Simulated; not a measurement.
# Bi3B2: a trial structure relaxed, part 3 of 3

Aim: relax Bi3B2 from this start, random cell with space group P6mm (No. 183), and see where it ends.

DFT PBE, scalar-relativistic, plane waves, PAW.

## 4. Relaxing cell and atoms

Input file input.yaml:

```yaml
crystal:
  lattice:
    - [6.8826798598, 0.0, 0.0]
    - [-3.4413399299, 5.9605756047, 0.0]
    - [0.0, 0.0, 3.5448851336]
  atoms:
    - { symbol: B, position: [0.6666666667, 0.3333333333, 0.5] }
    - { symbol: B, position: [0.3333333333, 0.6666666667, 0.5] }
    - { symbol: Bi, position: [0.5, 0.0, 0.0] }
    - { symbol: Bi, position: [0.0, 0.5, 0.0] }
    - { symbol: Bi, position: [0.5, 0.5, 0.0] }
basis:
  ecutwfc: 420
kpoints:
  mp_grid: { grid: [6, 6, 10] }
hamiltonian:
  xc: pbe
scf:
  occupations: { method: gaussian, width: 0.1 }
output:
  forces: true
  stress: true
  eigenvalues: true
relax:
  adjacent_minimum: "off"
  f_tol: 0.01
  max_steps: 80
  cell: { stress_tol: 0.05 }
```

On the command line:

```bash
$ dft run input.yaml --threads 1 --pin off --max-ram 2560MiB --backend cpu --events-out ev --progress --plain --runs-dir out
```

The log of the run:

```text
Warning: RAYON_NUM_THREADS=1 ignored (pool sized by the plan → 1); use --threads N
Engine: dft, aarch64-unknown-linux-gnu
Pseudopotentials: kind: paw
Pseudopotential: B, paw, valence charge 3, recommended cutoff 420 eV (normal), B.paw
Pseudopotential: Bi, paw, valence charge 15, recommended cutoff 420 eV (normal), Bi.paw
Functional definition: PBE
  parameter kappa = 0.804
  parameter beta = 0.06672455060314922
  exchange = pbe_x(kappa = kappa, mu = beta*pi^2/3)
  correlation = pbe_c(beta = beta)
Crystal: 5 atoms, lattice volume = 145.428 Å³
Basis set: ecut = 420 eV, 2831 PW (Γ), exchange–correlation on 96×96×48 points (8 copies of the dense FFT grid, shifted against one another)
Bands: 31, of which v1, the nominal top of the filled ones, is band 26 counted from 1 (25 counted from 0)
Symmetry: 24 space group operations
Space group: P6/mmm (ITA 191), of the structure as read, at distance tolerance 5.3e-5 Å
k-points: 42 of 360
Non-local potential: B, projectors of the file, l = 0: 2, l = 1: 2, l = 2: 1
Non-local potential: Bi, projectors of the file, l = 0: 2, l = 1: 2, l = 2: 2, l = 3: 2
PAW form: soft (Blöchl's): semilocal exchange-correlation on the pseudo side does not see the compensation charge
PAW one-centre angular grid: B, 110 points (default); XC on 64 Gauss nodes
PAW one-centre angular grid: Bi, 590 points (default); XC on 64 Gauss nodes
Initial density: superposition of atomic densities (neutral atoms: chi_scale 0, normalization atom), corrected by the library's trained network
Initial wavefunctions: pseudopotential atomic-orbital guess
Functional: x = pbe(κ = 0.804, μ = 0.2195149727645171), c = pbe(β = 0.06672455060314922)
SCF iter   1: F=—  HF=-37495.657014 eV  |F-HF|=—  |Δ(HF+E_count)|=         —  Δρ=4.56e-3  dr2=7.76e-2  ethr=1.77e-3  ⟨swp⟩=6.1  Hψ=5637  notcnv=0
preconditioner: auto → LDOS  [metal: Δε(μ)=0.004 eV  Ē_g=17.749 eV  σ=0.100 eV  W_gap=0.02  n_scr=32 (ndim 8)  ℏωp=22.0 eV  f_vac=0.169  D(μ)=3.30/eV (n_scr^D=14)  β→1.0]
SCF iter   2: F=—  HF=-37495.640954 eV  |F-HF|=—  |Δ(HF+E_count)|=   1.61e-2  Δρ=9.89e-4  dr2=9.83e-4  ethr=1.52e-4  ⟨swp⟩=2.0  Hψ=1885  notcnv=0  defer=16
SCF iter   3: F=—  HF=-37495.641741 eV  |F-HF|=—  |Δ(HF+E_count)|=   7.87e-4  Δρ=2.35e-4  dr2=1.13e-4  ethr=1.93e-6  ⟨swp⟩=2.1  Hψ=2337  notcnv=0  defer=16
SCF iter   4: F=—  HF=-37495.641733 eV  |F-HF|=—  |Δ(HF+E_count)|=   8.28e-6  Δρ=8.99e-5  dr2=2.13e-5  ethr=2.21e-7  ⟨swp⟩=2.0  Hψ=2324  notcnv=0  defer=16
SCF iter   5: F=—  HF=-37495.641711 eV  |F-HF|=—  |Δ(HF+E_count)|=   2.22e-5  Δρ=1.25e-5  dr2=4.24e-7  ethr=4.17e-8  ⟨swp⟩=3.0  Hψ=2433  notcnv=0  defer=16
SCF iter   6: F=-37495.641711 eV  HF=-37495.641711 eV  |F-HF|=2.58e-9  |Δ(HF+E_count)|=   9.91e-8  Δρ=1.66e-6  dr2=5.52e-9  ethr=1.96e-10  ⟨swp⟩=10.2  Hψ=6408  notcnv=0
SCF 1 converged in 6 iterations: F = -37495.641711 eV  dr2 = 5.52e-9
relax step   1: F+E_penalty+E_count = -37495.64171089 eV  Δ(F+E_penalty+E_count) = +0.000e0 eV  max|allowed force component| = 1.850e-17 eV/Å  Δτ_max = 0.0000 Å  P = -0.096 GPa  Ω = 145.428 Å³  (6 SCF iters, dr2 threshold 1.00e-7 eV, accepted)
Crystal: 5 atoms, lattice volume = 142.662 Å³
Basis set: ecut = 420 eV, 2749 PW (Γ), exchange–correlation on 96×96×48 points (8 copies of the dense FFT grid, shifted against one another)
Initial density: handed on by an earlier stage of this run
Initial wavefunctions: those handed on with the density
iter 1 solved again at ethr=1.02e-5 eV; its pass at ethr=3.10e-3 eV (dr2=5.22e-3 eV) is discarded
SCF iter   1: F=—  HF=-37495.601543 eV  |F-HF|=—  |Δ(HF+E_count)|=         —  Δρ=1.62e-3  dr2=5.24e-3  ethr=1.02e-5  ⟨swp⟩=2.0  Hψ=9070  notcnv=0
preconditioner: auto → LDOS  [metal: Δε(μ)=0.022 eV  Ē_g=17.782 eV  σ=0.100 eV  W_gap=0.12  n_scr=32 (ndim 8)  ℏωp=22.2 eV  f_vac=0.155  D(μ)=2.71/eV (n_scr^D=8)  β→1.0]
SCF iter   2: F=—  HF=-37495.601224 eV  |F-HF|=—  |Δ(HF+E_count)|=   3.19e-4  Δρ=2.79e-4  dr2=9.52e-5  ethr=1.02e-5  ⟨swp⟩=2.0  Hψ=1562  notcnv=0
SCF iter   3: F=—  HF=-37495.601346 eV  |F-HF|=—  |Δ(HF+E_count)|=   1.22e-4  Δρ=6.53e-5  dr2=7.52e-6  ethr=1.87e-7  ⟨swp⟩=2.0  Hψ=1948  notcnv=0
SCF iter   4: F=-37495.601348 eV  HF=-37495.601348 eV  |F-HF|=1.91e-8  |Δ(HF+E_count)|=   2.49e-6  Δρ=8.06e-6  dr2=1.59e-7  ethr=9.80e-10  ⟨swp⟩=6.3  Hψ=7750  notcnv=0
SCF 2 converged in 4 iterations: F = -37495.601348 eV  dr2 = 1.59e-7
relax step   2: F+E_penalty+E_count = -37495.60134815 eV  Δ(F+E_penalty+E_count) = +4.036e-2 eV  max|allowed force component| = 9.252e-18 eV/Å  Δτ_max = 0.0000 Å  P = +0.531 GPa  Ω = 142.662 Å³  energy of the carried Pulay correction = +7.977e-4 eV  (4 SCF iters, dr2 threshold 5.00e-7 eV, rejected (line search))
Crystal: 5 atoms, lattice volume = 145.784 Å³
Basis set: ecut = 420 eV, 2869 PW (Γ), exchange–correlation on 96×96×48 points (8 copies of the dense FFT grid, shifted against one another)
iter 1 solved again at ethr=2.09e-6 eV; its pass at ethr=3.10e-3 eV (dr2=1.07e-3 eV) is discarded
SCF iter   1: F=—  HF=-37495.670483 eV  |F-HF|=—  |Δ(HF+E_count)|=         —  Δρ=8.96e-4  dr2=1.09e-3  ethr=2.09e-6  ⟨swp⟩=3.0  Hψ=9254  notcnv=0
preconditioner: auto → LDOS  [metal: Δε(μ)=0.053 eV  Ē_g=17.720 eV  σ=0.100 eV  W_gap=0.28  n_scr=32 (ndim 8)  ℏωp=22.0 eV  f_vac=0.166  D(μ)=2.43/eV (n_scr^D=8)  β→1.0]
SCF iter   2: F=—  HF=-37495.670630 eV  |F-HF|=—  |Δ(HF+E_count)|=   1.47e-4  Δρ=1.60e-4  dr2=3.95e-5  ethr=2.09e-6  ⟨swp⟩=2.0  Hψ=1579  notcnv=0
SCF iter   3: F=—  HF=-37495.670678 eV  |F-HF|=—  |Δ(HF+E_count)|=   4.78e-5  Δρ=3.80e-5  dr2=2.19e-6  ethr=7.75e-8  ⟨swp⟩=2.0  Hψ=1810  notcnv=0
SCF iter   4: F=—  HF=-37495.670659 eV  |F-HF|=—  |Δ(HF+E_count)|=   1.96e-5  Δρ=8.88e-6  dr2=1.12e-7  ethr=4.30e-9  ⟨swp⟩=2.3  Hψ=2371  notcnv=0
SCF iter   5: F=—  HF=-37495.670659 eV  |F-HF|=—  |Δ(HF+E_count)|=   9.46e-9  Δρ=3.60e-6  dr2=1.51e-8  ethr=2.20e-10  ⟨swp⟩=2.0  Hψ=2376  notcnv=0
SCF iter   6: F=—  HF=-37495.670659 eV  |F-HF|=—  |Δ(HF+E_count)|=   6.32e-9  Δρ=4.72e-7  dr2=2.14e-10  ethr=2.96e-11  ⟨swp⟩=2.0  Hψ=2356  notcnv=0
SCF iter   7: F=-37495.670659 eV  HF=-37495.670659 eV  |F-HF|=1.46e-11  |Δ(HF+E_count)|=  1.46e-10  Δρ=4.91e-8  dr2=3.39e-12  ethr=1.00e-12  ⟨swp⟩=6.6  Hψ=6053  notcnv=0
SCF 3 converged in 7 iterations: F = -37495.670659 eV  dr2 = 3.39e-12
relax step   3: F+E_penalty+E_count = -37495.67065855 eV  Δ(F+E_penalty+E_count) = -2.895e-2 eV  max|allowed force component| = 8.327e-17 eV/Å  Δτ_max = 0.0000 Å  P = -0.446 GPa  Ω = 145.784 Å³  energy of the carried Pulay correction = -1.108e-4 eV  (7 SCF iters, accepted)
Crystal: 5 atoms, lattice volume = 144.423 Å³
Basis set: ecut = 420 eV, 2809 PW (Γ), exchange–correlation on 96×96×48 points (8 copies of the dense FFT grid, shifted against one another)
iter 1 solved again at ethr=3.72e-6 eV; its pass at ethr=3.10e-3 eV (dr2=1.90e-3 eV) is discarded
SCF iter   1: F=—  HF=-37495.673581 eV  |F-HF|=—  |Δ(HF+E_count)|=         —  Δρ=7.39e-4  dr2=2.17e-3  ethr=3.72e-6  ⟨swp⟩=2.2  Hψ=6741  notcnv=0
preconditioner: auto → LDOS  [metal: Δε(μ)=0.007 eV  Ē_g=17.749 eV  σ=0.100 eV  W_gap=0.04  n_scr=32 (ndim 8)  ℏωp=22.1 eV  f_vac=0.164  D(μ)=2.42/eV (n_scr^D=6)  β→1.0]
SCF iter   2: F=—  HF=-37495.673070 eV  |F-HF|=—  |Δ(HF+E_count)|=   5.11e-4  Δρ=1.34e-4  dr2=3.08e-5  ethr=3.72e-6  ⟨swp⟩=2.0  Hψ=1608  notcnv=0
SCF iter   3: F=—  HF=-37495.673083 eV  |F-HF|=—  |Δ(HF+E_count)|=   1.33e-5  Δρ=2.04e-5  dr2=1.13e-6  ethr=9.80e-10  ⟨swp⟩=9.1  Hψ=7501  notcnv=0
SCF iter   4: F=-37495.673083 eV  HF=-37495.673083 eV  |F-HF|=1.16e-9  |Δ(HF+E_count)|=   3.40e-8  Δρ=4.65e-6  dr2=3.19e-8  ethr=9.80e-10  ⟨swp⟩=6.0  Hψ=5106  notcnv=0
SCF 4 converged in 4 iterations: F = -37495.673083 eV  dr2 = 3.19e-8
relax step   4: F+E_penalty+E_count = -37495.67308348 eV  Δ(F+E_penalty+E_count) = -2.425e-3 eV  max|allowed force component| = 9.252e-17 eV/Å  Δτ_max = 0.0000 Å  P = +0.014 GPa  Ω = 144.423 Å³  energy of the carried Pulay correction = +2.877e-4 eV  (4 SCF iters, dr2 threshold 5.00e-7 eV, accepted)
Basis set: ecut = 420 eV, 2809 PW (Γ), exchange–correlation on 96×96×50 points (8 copies of the dense FFT grid, shifted against one another)
Initial wavefunctions: pseudopotential atomic-orbital guess (no wavefunctions were taken with the density)
iter 1 solved again at ethr=3.43e-8 eV; its pass at ethr=3.10e-3 eV (dr2=1.75e-5 eV) is discarded
SCF iter   1: F=—  HF=-37495.672461 eV  |F-HF|=—  |Δ(HF+E_count)|=         —  Δρ=6.54e-5  dr2=3.13e-7  ethr=3.43e-8  ⟨swp⟩=4.9  Hψ=10436  notcnv=0
preconditioner: auto → LDOS  [metal: Δε(μ)=0.017 eV  Ē_g=17.748 eV  σ=0.100 eV  W_gap=0.09  n_scr=32 (ndim 8)  ℏωp=22.1 eV  f_vac=0.164  D(μ)=2.43/eV (n_scr^D=8)  β→1.0]
SCF iter   2: F=—  HF=-37495.672864 eV  |F-HF|=—  |Δ(HF+E_count)|=   4.03e-4  Δρ=2.42e-6  dr2=1.17e-8  ethr=6.13e-10  ⟨swp⟩=3.0  Hψ=2434  notcnv=0
SCF iter   3: F=—  HF=-37495.672864 eV  |F-HF|=—  |Δ(HF+E_count)|=   3.80e-8  Δρ=9.13e-7  dr2=1.12e-9  ethr=2.29e-11  ⟨swp⟩=2.6  Hψ=2407  notcnv=0
SCF iter   4: F=—  HF=-37495.672864 eV  |F-HF|=—  |Δ(HF+E_count)|=   1.21e-9  Δρ=3.71e-7  dr2=2.15e-10  ethr=2.20e-12  ⟨swp⟩=2.2  Hψ=2377  notcnv=0
SCF iter   5: F=-37495.672864 eV  HF=-37495.672864 eV  |F-HF|=3.64e-11  |Δ(HF+E_count)|=  2.18e-11  Δρ=1.09e-7  dr2=2.31e-11  ethr=1.00e-12  ⟨swp⟩=7.3  Hψ=5870  notcnv=0
SCF 5 converged in 5 iterations: F = -37495.672864 eV  dr2 = 2.31e-11
relax step   5: F+E_penalty+E_count = -37495.67286406 eV  Δ(F+E_penalty+E_count) = +2.194e-4 eV  max|allowed force component| = 9.252e-17 eV/Å  Δτ_max = 0.0000 Å  P = +0.014 GPa  Ω = 144.423 Å³  stress off target by 1.51e-2 GPa  SCF on the basis re-selected at this cell (its energy is not comparable with the rows above)  (5 SCF iters)
basis re-selected at this cell: Δ(F+E_penalty+E_count) = +2.194e-4 eV, ΔP = -0.001 GPa vs the last step (what re-selecting the basis moved, of the pressure what is left beyond the Pulay correction that the steps carried, after the strain that the cell walked since its last selection, with what the two solves' SCF thresholds leave and, on support functions, any second-order correction that the steps lacked; it is no measure of the basis error at this ecutwfc). The dense FFT grid was sized anew with the basis: this SCF ran on 48×48×25 points, the steps before it on 48×48×24, so part of this shift can come from that change (see relax.cell in the input reference). This SCF's stress stands 1.51e-2 GPa from its target on what of the cell is left free (relax.cell.stress_tol is 5.00e-2 GPa) and its largest allowed force component is 9.25e-17 eV/Å (relax.f_tol is 1.00e-2 eV/Å): within both
SCF converged after 5 iterations
Free energy (F): -37495.672864 eV
Harris-Foulkes:  -37495.672864 eV  (|F-HF|=3.64e-11)
Internal energy: -37495.660716 eV  (E = F + TS)
E sigma→0 (E₀):  -37495.666790 eV
Entropy (-TS):   -0.012148 eV (-2.430 meV/atom)
Fermi energy:    7.452562 eV
--- Per-component energies (eV) ---
  E_band       = -416.862025
  E_kinetic    = 986.338203
  E_local      = -5822.016022  (includes V_loc(G=0)·N_el)
  E_nonlocal   = 1709.295582
  E_hartree    = 2037.784489
  E_xc         = -512.681301
  E_vxc        = -501.863566  (∫ρ·V_xc dr)
  E_paw        = -32146.943897  (= ΣΔE_a)
  E_vpaw       = -864.184204  (= ΣTr[D̂ρ^β])
  E_aug_tail   = -0.001309  (compensation charges beyond the density's cutoff)
  E_ewald      = -3747.436462
  E_smearing   = -0.012148  (= −TS)
  E_closure    = 0.000000  (closes the sum)
  Σ components = -37495.672864   (vs F -37495.672864, Δ=0.00e0)
--- Forces (eV/Å), atoms counted from 1 ---
  atom   1  B     -0.00000000     0.00000000     0.00000000
  atom   2  B      0.00000000    -0.00000000    -0.00000000
  atom   3  Bi     0.00000000    -0.00000000     0.00000000
  atom   4  Bi     0.00000000     0.00000000     0.00000000
  atom   5  Bi     0.00000000    -0.00000000     0.00000000
  max |Σ_I F_I| component: 9.25e-18 eV/Å
--- Stress (GPa, compression-positive) ---
        0.012694       0.000000       0.000000
       -0.000000       0.012694      -0.000000
        0.000000      -0.000000       0.015115
  P = ⅓ Tr σ = 0.0135 GPa (0.135 kbar)
--- Band table (eV; the first three rows and the last of 42) ---
  k-point 0: bands = ["-15.4755", "-15.4347", "-15.4347", "-15.3791", "-15.3603", "-15.3302", "-15.3302", "-15.3038", "-15.3038", "-15.2633", "-15.2633", "-15.2625", "-15.2592", "-15.2592", "-15.2051", "-5.8605", "-3.1776", "-3.1776", "-0.9354", "3.6359", "3.6359", "5.4413", "5.7220", "8.3341", "8.3341", "8.5638", "9.8892", "9.8892", "9.9995", "10.0472", "10.0694"]
  k-point 1: bands = ["-15.4726", "-15.4326", "-15.4326", "-15.3713", "-15.3662", "-15.3240", "-15.3240", "-15.3077", "-15.3077", "-15.2652", "-15.2625", "-15.2625", "-15.2600", "-15.2600", "-15.2050", "-5.7641", "-3.0873", "-3.0873", "-0.8154", "3.7555", "3.7555", "4.0617", "6.8229", "7.4589", "8.4123", "8.4123", "8.4184", "8.4184", "10.0883", "10.3378", "11.1737"]
  k-point 2: bands = ["-15.4662", "-15.4279", "-15.4279", "-15.3814", "-15.3495", "-15.3180", "-15.3180", "-15.3099", "-15.3099", "-15.2723", "-15.2711", "-15.2711", "-15.2481", "-15.2481", "-15.2045", "-5.4836", "-2.8275", "-2.8275", "-0.4600", "2.4985", "4.1050", "4.1050", "5.9277", "6.6302", "6.6302", "7.6930", "8.5881", "8.5881", "10.3354", "10.9793", "12.4177"]
  k-point 41: bands = ["-15.3925", "-15.3741", "-15.3741", "-15.3707", "-15.3707", "-15.3241", "-15.3144", "-15.3068", "-15.3068", "-15.3049", "-15.3049", "-15.2937", "-15.2457", "-15.2457", "-15.2191", "-3.4921", "-3.4921", "-1.9725", "0.4269", "0.4269", "3.3951", "4.5760", "4.5760", "5.9920", "5.9920", "6.5450", "8.2486", "8.5242", "8.5242", "9.4852", "11.1588"]
--- Relaxed structure (4 steps of the walk, 3 accepted, 1 SCFs on fresh bases) ---
  F+E_penalty+E_count = -37495.67286406 eV   max|allowed force component| = 9.252e-17 eV/Å   (the final SCF, on the basis selected at the relaxed cell)
  cell:  # Å, volume = 144.4233 Å³
    - [6.795961790547245, 0.0, 0.0]
    - [-3.3979808952736223, 5.885475553762294, 0.0]
    - [0.0, 0.0, 3.6108123005920647]
  atoms:
    - { symbol: B, position: [0.6666666666666666, 0.3333333333333333, 0.5] }
    - { symbol: B, position: [0.3333333333333333, 0.6666666666666667, 0.5] }
    - { symbol: Bi, position: [0.49999999999999994, -2.1540760178354114e-36, 0.0] }
    - { symbol: Bi, position: [2.7755575615628914e-17, 0.5, 0.0] }
    - { symbol: Bi, position: [0.5, 0.5, 0.0] }
```

Wall time 67 s (1 thread of Arm Neoverse V1, shared host); peak memory 0.46 GiB.

Relaxation path:

| step | E - E(step 1) (eV/cell) | largest force component (eV/Å) | pressure (GPa) | volume (Å³) |
| --- | --- | --- | --- | --- |
| 1 | 0.0000 | 0.0000 | -0.10 | 145.43 |
| 2 | 0.0404 | 0.0000 | 0.53 | 142.66 |
| 3 | -0.0289 | 0.0000 | -0.45 | 145.78 |
| 4 | -0.0314 | 0.0000 | 0.01 | 144.42 |
| 5 | -0.0312 | 0.0000 | 0.01 | 144.42 |

Step 1 is the start. Step 5 repeats the geometry before it on a plane-wave basis chosen anew for that cell, so its energy need not be comparable with the rows above. Step 2 was tried and not accepted.

|  | before | after | change |
| --- | --- | --- | --- |
| a (Å) | 6.883 | 6.796 | -1.3 % |
| b (Å) | 6.883 | 6.796 | -1.3 % |
| c (Å) | 3.545 | 3.611 | +1.9 % |
| volume (Å³/atom) | 29.09 | 28.88 | -0.7 % |
| shortest distance (Å) | 2.663 | 2.666 | +0.1 % |
| space group (0.01 Å) | P6/mmm | P6/mmm | same |

The run keeps the 24 symmetry operations of the start, so it could not have lowered the symmetry.

## 5. Results

The summary covers parts 1 to 3. Changes of volume or cell count from the first structure of part 1.

Formation energies count from the elements, computed with the same settings in runs not shown here.

| quantity | value |
| --- | --- |
| cell | a = 6.796 Å, b = 6.796 Å, c = 3.611 Å, α = 90.00°, β = 90.00°, γ = 120.00° |
| space group | P6/mmm (No. 191) |
| volume | 28.88 Å³/atom |
| gap on the mesh | none (metal) |
| formation energy from the elements | +1.162 eV/atom |

In words: The structure ended in another space group than at the start: P6mm to P6/mmm. The formation energy of +1.16 eV/atom is positive, so the elements lie lower than this structure; another structure of the compound can lie lower. Spin-orbit coupling is left out for Bi.
